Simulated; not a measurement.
# RaAlSiH (BaAlSiH-type): other levels of theory at one geometry

The task here is to estimate one member of a computed series from the others.

Computed with an electronic-structure code (DFT at several levels, plane waves, PAW, unless a step's input says otherwise).

1 further run of the same task is left out (it didn't finish).

## The starting structure

The structure is trigonal, space group P3m1 (No. 156). The conventional cell has a = 4.378 Å, b = 4.378 Å, c = 5.430 Å, α = 90.00°, β = 90.00°, γ = 120.00°. Al (site symmetry 3m) has 1 H at 1.73 Å as nearest neighbours. Ra (site symmetry 3m) is surrounded by 3 H at 2.65 Å. Around H (site symmetry 3m) lie 1 Al at 1.73 Å. Around Si (site symmetry 3m) lie 3 Al at 2.56 Å.

Structure file:

```
CELL_PARAMETERS angstrom
4.37796 0.00000 0.00000
-2.18898 3.79143 0.00000
0.00000 0.00000 5.43023
ATOMIC_POSITIONS crystal
Al 0.66667 0.33333 0.46329
Ra 0.00000 0.00000 0.99680
H 0.66667 0.33333 0.14400
Si 0.33333 0.66667 0.53881
```

An earlier run at PBE left this cell at 22.534 Å³/atom and 0.00 GPa (6×6×4 mesh), gap on the mesh 0.86 eV.

Levels to run: PBE+SOC; r²SCAN; PBEsol; LDA. Hardware: 2 threads of Arm Neoverse V2, shared host.

The first run:

The input, input.yaml:

```yaml
crystal:
  lattice:
    - [4.3779641874, 0.0, 0.0]
    - [-2.1889820937, 3.7914282031, 0.0]
    - [0.0, 0.0, 5.4302317826]
  atoms:
    - { symbol: Al, position: [0.6666666667, 0.3333333333, 0.4632932054] }
    - { symbol: Ra, position: [0.0, 0.0, -0.0032019902] }
    - { symbol: H, position: [0.6666666667, 0.3333333333, 0.143996623] }
    - { symbol: Si, position: [0.3333333333, 0.6666666667, 0.5388131616] }
basis:
  ecutwfc: 600
  ecutrho_ratio: 5
kpoints:
  mp_grid: { grid: [6, 6, 4] }
hamiltonian:
  xc: pbe
scf:
  occupations: { method: gaussian, width: 0.05 }
output:
  forces: true
  stress: true
  eigenvalues: true
  populations: true
  dos: { projected: true, de: 0.02 }
  write_density: true
  write_potential: true
  elf: true
  volumetric_format: npy
magnetization:
  noncollinear: true
  spin_orbit: true
```

The run is started by

```console
> dft run input.yaml --threads 2 --pin off --max-ram 3072MiB --backend cpu --events-out ev --progress --plain --runs-dir out
```

Steps of the session up to this table: PBE+SOC; r²SCAN; PBEsol; LDA.

One of the session's tables, all rows but one given; the rest of the session is left out.

| level | gap on the mesh (eV) | pressure (GPa) |
| --- | --- | --- |
| PBE | 0.86 | 0.0 |
| LDA | 0.81 | -2.9 |
| PBEsol | 0.82 | -1.7 |
| PBE+SOC | 0.67 | -0.1 |
| r²SCAN | ? | ? |

Estimate the missing values for r²SCAN.

**Answer.** gap on the mesh (eV): 1.07; pressure (GPa): -0.1. In the column «gap on the mesh (eV)» it is the highest.

The pressure runs from -2.9 GPa (LDA) to 0.0 GPa (PBE); a negative pressure means that level wants a smaller cell, a positive one a larger cell. The gap is widest with r²SCAN (1.07 eV) and narrowest with PBE+SOC (0.67 eV). Total energies of different levels have different zeros and can't be compared.

Wall times with 4 atoms in the input: LDA single point, 3.5 s; PBEsol single point, 3.6 s; r2SCAN single point, 7.5 s; PBE single point with spin-orbit coupling, 23 s; PBE single point, 41 s. They ran on 2 threads of Arm Neoverse V2. The times give a sense of scale, and aren't a controlled comparison. The machines were shared, and the program was a development build.
